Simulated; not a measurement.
# SrMnGe: the cost of one run

Method: DFT PBE, scalar-relativistic, plane waves, PAW.

1 further run of the same task is left out (set aside as unsound or not needed).

### 1 The starting structure

It takes space group P-6m2 (No. 187, hexagonal). Conventional cell: a = 4.331 Å, b = 4.331 Å, c = 4.668 Å, α = 90.00°, β = 90.00°, γ = 120.00°. Sr (site symmetry -6m2) is surrounded by 6 Zn at 3.42 Å and 6 Ge at 3.42 Å. Around Zn (site symmetry -6m2) lie 3 Ge at 2.50 Å. Around Ge (site symmetry -6m2) lie 3 Zn at 2.50 Å.

Coordinates:

```cif
data_structure
_symmetry_space_group_name_H-M 'P-6m2'
_symmetry_Int_Tables_number 187
_cell_length_a 4.3309
_cell_length_b 4.3309
_cell_length_c 4.6681
_cell_angle_alpha 90.000
_cell_angle_beta 90.000
_cell_angle_gamma 120.000
_cell_volume 75.83
loop_
_atom_site_label
_atom_site_type_symbol
_atom_site_symmetry_multiplicity
_atom_site_Wyckoff_symbol
_atom_site_fract_x
_atom_site_fract_y
_atom_site_fract_z
_atom_site_occupancy
Sr1 Sr 1 e 0.66667 0.33333 0.00000 1
Zn1 Zn 1 b 0.00000 0.00000 0.50000 1
Ge1 Ge 1 d 0.33333 0.66667 0.50000 1
```

It goes back to an entry of the Materials Project, which need not be the stable form.

It is the result of an earlier relaxation at this level (volume 25.28 Å³/atom; gap on the mesh: none (metal)).

### 2 The substitution Zn → Mn

SrMnGe starts from the relaxed positions of SrZnGe, with all lengths scaled by 1.026, a guess from tabulated radii. Atoms that may carry a moment start with parallel spins.

### 3 A first look at the start (SrMnGe)

File input.yaml:

```yaml
crystal:
  lattice:
    - [4.4455451752, 0.0, 0.0]
    - [-2.2227725876, 3.8499550554, 0.0]
    - [0.0, 0.0, 4.7916809768]
  atoms:
    - { symbol: Sr, position: [0.6666666667, 0.3333333333, 0.0] }
    - { symbol: Mn, position: [0.0, 0.0, 0.5], spin: 4.0 }
    - { symbol: Ge, position: [0.3333333333, 0.6666666667, 0.5] }
basis:
  ecutwfc: 420
kpoints:
  mp_grid: { grid: [6, 6, 4] }
hamiltonian:
  xc: pbe
scf:
  occupations: { method: gaussian, width: 0.1 }
  lower_state_search: "off"
output:
  forces: true
  stress: true
  eigenvalues: true
  populations: true
magnetization:
  spin_polarized: true
```

On the command line:

```console
dft run input.yaml --threads 1 --pin off --max-ram 1331MiB --backend cpu --events-out ev --progress --plain --runs-dir out
```

**Question.** How long does this run take on 1 thread of an Arm CPU, shared host, and how much memory does it need?

About 17 s, with a peak of 0.39 GiB.
